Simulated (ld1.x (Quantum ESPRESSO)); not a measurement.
**Ac: generating and testing an ultrasoft potential**

Do these settings give a usable potential? It is generated, then checked for transferability, scattering, ghosts and hardness.

The numbers are computed with ld1.x (Quantum ESPRESSO) 7.5 (PBE, scalar-relativistic, spin-unpolarised reference atom).

**1. Starting point**

Typed settings, in words:

- element: actinium (Ac, Z = 89)
- type: ultrasoft
- frozen core: [Xe] 4f14
- valence charge: 21
- reference configuration: 5d10 5f0 6s2 6p6 6d0 7s0 7p0 (charge +3)
- partial waves: 6s (bound): rcut 2.45, rcutus 2.80 bohr; 7s (bound, empty): rcut 2.45, rcutus 2.80 bohr; 6p (bound): rcut 2.40, rcutus 2.75 bohr; 7p (bound, empty): rcut 2.40, rcutus 2.75 bohr; 5d (bound): rcut 1.25, rcutus 1.45 bohr; 6d (bound, empty): rcut 1.25, rcutus 1.45 bohr; 5f (bound, empty): rcut 1.60, rcutus 1.95 bohr; 5f channel at -0.5 Ry: rcut 1.60, rcutus 1.95 bohr
- local potential: all-electron potential smoothed inside 1.50 bohr (lloc = -1)
- core correction: a·sin(br)/r model core, default radius (core density twice the valence density)
- augmentation charge: built from norm-conserving waves at rcut, not smoothed further

An earlier all-electron run gives the scale for the radii.

All-electron outer shells of the reference configuration (PBE, scalar-relativistic, ld1.x):

```tsv
shell	level (eV)	outermost node (bohr)	outermost maximum (bohr)
5s	-284.76	0.39	0.67
5p	-197.08	0.43	0.75
5d	-102.03	0.45	0.86
6s	-62.18	0.83	1.45
6p	-41.24	0.95	1.73
5f	-20.94	0.47	1.24
6d	-20.92	1.16	2.37
7s	-20.40	1.85	3.28
7p	-15.08	2.25	4.00
```

**2. Generating the potential**

Ac.in

```
 &input
   title='Ac', zed=89., rel=1, dft='PBE', iswitch=3,
   config='[Rn] 5f0 6d0 7s0 7p0',
   nld=4, rlderiv=3.05, eminld=-9.0, emaxld=5.0, deld=0.04
 /
 &inputp
   pseudotype=3, tm=.true., lloc=-1, rcloc=1.50,
   nlcc=.true.,
   file_pseudopw='Ac.UPF', file_wfcaegen='ae.wfc', file_wfcncgen='nc.wfc', file_beta='beta', file_chi='chi', file_wfcusgen='us.wfc'
 /
8
6S  1  0   2.00   0.00  2.45  2.80  0.0
7S  2  0   0.00   0.00  2.45  2.80  0.0
6P  2  1   6.00   0.00  2.40  2.75  0.0
7P  3  1   0.00   0.00  2.40  2.75  0.0
5D  3  2  10.00   0.00  1.25  1.45  0.0
6D  4  2   0.00   0.00  1.25  1.45  0.0
5F  4  3   0.00   0.00  1.60  1.95  0.0
5F  4  3   0.00  -0.50  1.60  1.95  0.0
 &test
   configts(1)='5d10 5f0 6s2 6p6 6d0 7s0 7p0'
 /
```

On the command line:

```bash
$ ld1.x < Ac.in > Ac.out
```

What the program wrote to Ac.out (without the banner and most projector matrices):

```text
     Program LD1 v.7.5
     --------------------------- All-electron run ----------------------------

     Ac
     scalar relativistic calculation

     atomic number is 89.00
     dft =PBE   lsd =0 sic =0 latt =0  beta=0.20 tr2=1.0E-14
     Exchange-correlation= PBE
                           (   1   4   3   4   0   0   0)
     mesh =1289 r(mesh) = 100.62127 a.u. xmin = -7.00 dx = 0.01250
     1 Ry =  13.60569312 eV, c = 137.03599908

     n l     nl                  e(Ry)          e(Ha)          e(eV)
     1 0     1S 1( 2.00)     -7875.1412     -3937.5706   -107146.7544
     2 0     2S 1( 2.00)     -1455.1182      -727.5591    -19797.8919
     2 1     2P 1( 6.00)     -1221.5511      -610.7755    -16620.0490
     3 0     3S 1( 2.00)      -364.0775      -182.0387     -4953.5263
     3 1     3P 1( 6.00)      -298.7004      -149.3502     -4064.0258
     4 0     4S 1( 2.00)       -91.6839       -45.8419     -1247.4228
     4 1     4P 1( 6.00)       -70.3114       -35.1557      -956.6356
     3 2     3D 1(10.00)      -239.2460      -119.6230     -3255.1070
     5 0     5S 1( 2.00)       -20.9295       -10.4648      -284.7605
     5 1     5P 1( 6.00)       -14.4852        -7.2426      -197.0805
     4 2     4D 1(10.00)       -47.8696       -23.9348      -651.2990
     6 0     6S 1( 2.00)        -4.5699        -2.2849       -62.1761
     5 2     5D 1(10.00)        -7.4987        -3.7494      -102.0252
     4 3     4F 1(14.00)       -23.7263       -11.8631      -322.8127
     6 1     6P 1( 6.00)        -3.0313        -1.5156       -41.2423
     5 3     5F 1( 0.00)        -1.5394        -0.7697       -20.9442
     6 2     6D 1( 0.00)        -1.5379        -0.7690       -20.9243
     7 0     7S 1( 0.00)        -1.4992        -0.7496       -20.3972
     7 1     7P 1( 0.00)        -1.1085        -0.5543       -15.0825

     final scf error:  5.3E-15 reached in  24 iterations

     Etot =  -51405.219910 Ry,  -25702.609955 Ha, -699403.647021 eV

     Ekin =   59732.836137 Ry,   29866.418068 Ha,  812706.637846 eV
     Encl = -129379.703066 Ry,  -64689.851533 Ha,-1760300.536264 eV
     Eh   =   19130.080693 Ry,    9565.040347 Ha,  260278.007328 eV
     Exc  =    -888.433674 Ry,    -444.216837 Ha,  -12087.755931 eV

     normalization and overlap integrals

     s(1S/1S) =  1.000000  <r> =   0.0143  <r2> =    0.0003  r(max) =   0.0086
     s(2S/2S) =  1.000000  <r> =   0.0602  <r2> =    0.0043  r(max) =   0.0510
     s(2P/2P) =  1.000000  <r> =   0.0556  <r2> =    0.0038  r(max) =   0.0428
     s(3S/3S) =  1.000000  <r> =   0.1552  <r2> =    0.0276  r(max) =   0.1439
     s(3P/3P) =  1.000000  <r> =   0.1588  <r2> =    0.0293  r(max) =   0.1457
     s(4S/4S) =  1.000000  <r> =   0.3376  <r2> =    0.1286  r(max) =   0.3203
     s(4P/4P) =  1.000000  <r> =   0.3625  <r2> =    0.1492  r(max) =   0.3409
     s(3D/3D) =  1.000000  <r> =   0.1442  <r2> =    0.0243  r(max) =   0.1193
     s(5S/5S) =  1.000000  <r> =   0.7138  <r2> =    0.5694  r(max) =   0.6696
     s(5P/5P) =  1.000000  <r> =   0.8045  <r2> =    0.7262  r(max) =   0.7493
     s(4D/4D) =  1.000000  <r> =   0.3773  <r2> =    0.1639  r(max) =   0.3452
     s(6S/6S) =  1.000000  <r> =   1.5877  <r2> =    2.8100  r(max) =   1.4533
     s(5D/5D) =  1.000000  <r> =   0.9599  <r2> =    1.0476  r(max) =   0.8597
     s(4F/4F) =  1.000000  <r> =   0.3787  <r2> =    0.1687  r(max) =   0.3009
     s(6P/6P) =  1.000000  <r> =   1.9221  <r2> =    4.1311  r(max) =   1.7313
     s(5F/5F) =  1.000000  <r> =   1.6945  <r2> =    3.4960  r(max) =   1.2354
     s(6D/6D) =  1.000000  <r> =   2.7277  <r2> =    8.3839  r(max) =   2.3664
     s(7S/7S) =  1.000000  <r> =   3.4728  <r2> =   13.3584  r(max) =   3.2751
     s(7P/7P) =  1.000000  <r> =   4.2036  <r2> =   19.6073  r(max) =   4.0003

     ------------------------ End of All-electron run ------------------------

     --------------------- Generating US pseudopotential ---------------------

      Generating local potential from pseudized AE potential:
      Matching radius rcloc =   1.5000

      Local pseudo, rcloc= 1.509 Estimated cut-off energy=    10.47 Ry

      Computing core charge for nlcc:

       r > 0.70 : true rho core
       r < 0.70 : rho core = a sin(br)/r    a=  51.75  b=   3.51

      Integrated core pseudo-charge :  16.60

      Wfc   6S  rcut= 2.426  Using Troullier-Martins method
      Wfc-us  6S rcutus= 2.819  Estimated cut-off energy=     7.27 Ry

      Wfc   7S  rcut= 2.426  Using Troullier-Martins method
      Wfc-us  7S rcutus= 2.819  Estimated cut-off energy=    14.90 Ry

      Wfc   6P  rcut= 2.426  Using Troullier-Martins method
      Wfc-us  6P rcutus= 2.749  Estimated cut-off energy=    11.25 Ry

      Wfc   7P  rcut= 2.426  Using Troullier-Martins method
      Wfc-us  7P rcutus= 2.749  Estimated cut-off energy=    20.54 Ry

      Wfc   5D  rcut= 1.235  Using Troullier-Martins method
      Wfc-us  5D rcutus= 1.435  Estimated cut-off energy=    59.10 Ry

      Wfc   6D  rcut= 1.235  Using Troullier-Martins method
      Wfc-us  6D rcutus= 1.435  Estimated cut-off energy=   102.26 Ry

      Wfc   5F  rcut= 1.586  Using Troullier-Martins method
      Wfc-us  5F rcutus= 1.937  Estimated cut-off energy=    41.77 Ry

      Wfc   5F  rcut= 1.586  Using Troullier-Martins method
      Wfc-us  5F rcutus= 1.937  Estimated cut-off energy=    50.37 Ry

     ------------------- End of pseudopotential generation -------------------

     [... the all-electron block is printed once more ...]


     Computing logarithmic derivative in   3.05761

       Warning: n=3, l=1 expected 1 nodes, found 2
       Setting wfc to zero for this iteration
       (This warning will only be printed once per wavefunction)

       Zero norm: self consistency problem; state:  7 (l=  1, j=0.0)
     Computing logarithmic derivative in   3.05761
     Computing the partial wave expansion
     R is outside the sphere for l=    0 j= 0.00
     R is outside the sphere for l=    0 j= 0.00
     R is outside the sphere for l=    1 j= 0.00
     R is outside the sphere for l=    1 j= 0.00
     R is outside the sphere for l=    2 j= 0.00
     R is outside the sphere for l=    2 j= 0.00
     R is outside the sphere for l=    3 j= 0.00
     R is outside the sphere for l=    3 j= 0.00

     ---------------------- Testing the pseudopotential ----------------------

     Ac
     scalar relativistic calculation

     atomic number is 89.00   valence charge is 21.00
     dft =PBE   lsd =0 sic =0 latt =0  beta=0.20 tr2=1.0E-14
     mesh =1289 r(mesh) = 100.62127 xmin = -7.00 dx = 0.01250

     n l     nl             e AE (Ry)        e PS (Ry)    De AE-PS (Ry)
     3 2     5D   1(10.00)       -7.49872       -7.49872        0.00000
     4 3     5F   1( 0.00)       -1.53937       -1.53937       -0.00000
     1 0     6S   1( 2.00)       -4.56986       -4.56986       -0.00000
     2 1     6P   1( 6.00)       -3.03126       -3.03126        0.00000
     4 2     6D   1( 0.00)       -1.53791       -1.37388       -0.16403  !
     2 0     7S   1( 0.00)       -1.49917       -1.31481       -0.18436  !
     3 1     7P   1( 0.00)       -1.10854       -1.10854        0.00000

     eps = 5.3E-15  iter =  6

     Etot =  -51405.219910 Ry,  -25702.609955 Ha, -699403.647021 eV
     Etotps =  -360.601303 Ry,    -180.300652 Ha,   -4906.230670 eV

     Ekin =     103.337113 Ry,      51.668556 Ha,    1405.973046 eV
     Encl =    -619.472081 Ry,    -309.736040 Ha,   -8428.347031 eV
     Ehrt =     218.386352 Ry,     109.193176 Ha,    2971.297689 eV
     Ecxc =     -78.551700 Ry,     -39.275850 Ha,   -1068.750329 eV
     (Ecc =     -44.707771 Ry,     -22.353886 Ha,    -608.280213 eV)
     Epseu=      15.699013 Ry,       7.849507 Ha,     213.595956 eV

     ---------------------- End of pseudopotential test ----------------------
```

Wall time 2.2 s (1 thread of Neoverse-N1, shared host). This counts the later configuration tests of the new file too.

All-electron and pseudo partial waves u(r) = r·R(r), from the program's wave files:

```tsv
r (bohr)	5f AE	5f PS	7p AE	7p PS
0.140	-0.2168	0.0005	-0.0772	0.0204
0.280	-0.3520	0.0069	0.1413	0.0786
0.420	-0.1222	0.0321	-0.0178	0.1664
0.560	0.1951	0.0892	-0.1867	0.2715
0.700	0.4585	0.1849	-0.1941	0.3796
0.840	0.6363	0.3131	-0.0860	0.4764
0.980	0.7384	0.4558	0.0598	0.5496
1.120	0.7853	0.5880	0.1908	0.5907
1.260	0.7953	0.6866	0.2830	0.5957
1.400	0.7819	0.7384	0.3305	0.5655
1.540	0.7538	0.7442	0.3362	0.5047
1.680	0.7166	0.7170	0.3075	0.4208
1.820	0.6740	0.6744	0.2526	0.3223
1.960	0.6288	0.6288	0.1794	0.2172
2.100	0.5825	0.5825	0.0952	0.1122
2.240	0.5367	0.5367	0.0060	0.0115
2.380	0.4922	0.4922	-0.0836	-0.0828
2.520	0.4496	0.4496	-0.1700	-0.1702
2.660	0.4094	0.4094	-0.2507	-0.2508
2.800	0.3718	0.3718	-0.3240	-0.3240
2.940	0.3370	0.3370	-0.3889	-0.3889
3.080	0.3048	0.3048	-0.4449	-0.4449
3.220	0.2752	0.2752	-0.4917	-0.4917
3.360	0.2481	0.2481	-0.5294	-0.5294
3.500	0.2232	0.2232	-0.5583	-0.5583
3.640	0.2004	0.2004	-0.5788	-0.5788
```

**3. Testing the new file in other configurations**

Ac.test.in

```
 &input
   title='Ac', zed=89., rel=1, dft='PBE', iswitch=2,
   config='[Rn] 5f0 6d0 7s0 7p0'
 /
 &test
   file_pseudo='Ac.UPF', nconf=8,
   configts(1)='5d10 5f0 6s2 6p6 6d0 7s0 7p0',
   configts(2)='5d10 5f0 6s2 6p6 6d1 7s2 7p0',
   configts(3)='5d10 5f0 6s2 6p6 6d1 7s1 7p0',
   configts(4)='5d10 5f0 6s2 6p6 6d1 7s0 7p0',
   configts(5)='5d10 5f0 6s2 6p6 6d2 7s1 7p0',
   configts(6)='5d10 5f0 6s2 6p6 6d0 7s2 7p0',
   configts(7)='5d10 5f0 6s1 6p6 6d1 7s2 7p0',
   configts(8)='5d10 5f1 6s2 6p6 6d0 7s2 7p0'
 /
```

On the command line:

```bash
$ ld1.x < Ac.test.in > Ac.test.out
```

Ac.test.out, the pseudopotential blocks, each with the warnings that came before it:

```text
     Warning: n=3, l=1 expected 1 nodes, found 2
     ---------------------- Testing the pseudopotential ----------------------

     Ac
     scalar relativistic calculation

     atomic number is 89.00   valence charge is 21.00
     dft =PBE   lsd =0 sic =0 latt =0  beta=0.20 tr2=1.0E-14
     mesh =1289 r(mesh) = 100.62127 xmin = -7.00 dx = 0.01250

     n l     nl             e AE (Ry)        e PS (Ry)    De AE-PS (Ry)
     3 2     5D   1(10.00)       -7.49872       -7.49872        0.00000
     4 3     5F   1( 0.00)       -1.53937       -1.53937       -0.00000
     1 0     6S   1( 2.00)       -4.56986       -4.56986       -0.00000
     2 1     6P   1( 6.00)       -3.03126       -3.03126        0.00000
     4 2     6D   1( 0.00)       -1.53791       -1.37388       -0.16403  !
     2 0     7S   1( 0.00)       -1.49917       -1.31481       -0.18436  !
     3 1     7P   1( 0.00)       -1.10854       -1.10854        0.00000

     eps = 5.4E-15  iter =  6

     Etot =  -51405.219910 Ry,  -25702.609955 Ha, -699403.647020 eV
     Etotps =  -360.601303 Ry,    -180.300652 Ha,   -4906.230670 eV

     Ekin =     103.337113 Ry,      51.668556 Ha,    1405.973045 eV
     Encl =    -619.472081 Ry,    -309.736040 Ha,   -8428.347031 eV
     Ehrt =     218.386352 Ry,     109.193176 Ha,    2971.297689 eV
     Ecxc =     -78.551700 Ry,     -39.275850 Ha,   -1068.750329 eV
     (Ecc =     -44.707771 Ry,     -22.353886 Ha,    -608.280213 eV)
     Epseu=      15.699013 Ry,       7.849507 Ha,     213.595956 eV

     ---------------------- End of pseudopotential test ----------------------
```

7 tests gave no usable energy difference (5d10 5f0 6s2 6p6 6d1 7s2 7p0; 5d10 5f0 6s2 6p6 6d1 7s1 7p0; 5d10 5f0 6s2 6p6 6d1 7s0 7p0; 5d10 5f0 6s2 6p6 6d2 7s1 7p0; others); the test run stopped with "negative rho".

**4. Scattering by logarithmic derivatives**

Taken from the files of the generation run. The phase is arctan(r·u′/u) with u = r·R, unwrapped, with energies in Ry. A pole is an energy at which the radial function vanishes at the test radius. The pseudo phase is shifted by a multiple of π to meet the all-electron one at the reference energy. Levels narrower than the energy grid can be missing from the poles. Left out: s, p, where the overlap operator is not positive , so their phases aren't trusted. The last column is the largest difference on the grid between −1 and +1 Ry.

```tsv
channel	radius (bohr)	reference (Ry)	poles AE	poles PS	window around the reference with phases within 0.05 rad (Ry)	largest difference near zero (rad)
d	3.06	-1.54	-7.50, -0.49	-7.50, -2.54, 0.20	not even at the reference energy	0.184
f	3.06	-1.54	-1.35, 2.64	-1.35, 2.64	the whole range	0.001
```

Phases (rad) along the scan:

```tsv
E (Ry)	d AE	d PS	f AE	f PS
-9.00	1.448	4.590	1.454	1.454
-8.52	1.444	4.586	1.451	1.451
-8.04	1.439	4.580	1.447	1.447
-7.56	1.428	4.569	1.442	1.442
-7.08	-1.713	1.429	1.437	1.437
-6.60	-1.721	1.421	1.431	1.431
-6.12	-1.729	1.413	1.425	1.425
-5.64	-1.739	1.402	1.417	1.417
-5.16	-1.752	1.390	1.408	1.408
-4.68	-1.768	1.375	1.397	1.397
-4.20	-1.788	1.355	1.384	1.384
-3.72	-1.817	1.327	1.366	1.366
-3.24	-1.862	1.285	1.342	1.342
-2.76	-1.942	1.205	1.304	1.304
-2.28	-2.139	-2.039	1.229	1.229
-1.80	-3.045	-2.473	0.853	0.853
-1.32	-4.346	-3.837	-1.601	-1.601
-0.84	-4.626	-4.441	-1.822	-1.822
-0.36	-4.737	-4.617	-2.005	-2.005
0.12	-4.810	-4.702	-2.458	-2.459
0.60	-4.881	-4.759	-3.744	-3.746
1.08	-4.974	-4.807	-4.361	-4.361
1.56	-5.147	-4.856	-4.550	-4.550
2.04	-5.669	-4.917	-4.641	-4.641
2.52	-6.956	-5.009	-4.700	-4.700
3.00	-7.476	-5.190	-4.746	-4.747
3.48	-7.643	-5.703	-4.791	-4.791
3.96	-7.724	-6.863	-4.842	-4.842
4.44	-7.774	-7.405	-4.915	-4.914
4.92	-7.809	-7.590	-5.056	-5.052
```

**5. Plane-wave convergence, by spherical Bessel functions**

This step uses the generator's waves and projectors in a separate script. Basis: spherical Bessel functions vanishing at 20 bohr, q² up to the cutoff; potential fixed at the reference.

Even at 400 Ry an occupied level stays 865 mRy from its reference, so no cutoffs are read; the levels have long settled, so the basis size isn't the cause: the level found isn't the valence state, or the test fails for this file. The overlap operator is not positive in s, p (lowest eigenvalue -0.283), so the test is not defined there. The ghost test is not conclusive.

**6. Outcome**

| quantity | value |
| --- | --- |
| cutoffs | not determined |
| bound ghosts | not determined |
| configuration tests | no usable energy difference |
| largest phase difference near zero energy, channels read | 0.184 rad |
| lowest eigenvalue of the overlap (Bessel basis) | -0.283 (p) |

What this shows: The overlap operator is not positive definite in s, p, so a plane-wave run would break down once the basis is large enough. The test run broke off, so later configurations gave nothing; no test gave an energy difference. Even at 400 Ry an occupied level stays 865 mRy from its reference, so no cutoffs are read; the levels have long settled, so the basis size isn't the cause: the level found isn't the valence state, or the test fails for this file. Ghosts could not be judged. Near zero energy the largest phase difference among the channels read is 0.18 rad, in the d channel. The pseudo curves have a pole with no partner nearby in the atom's: d at -2.54 Ry.
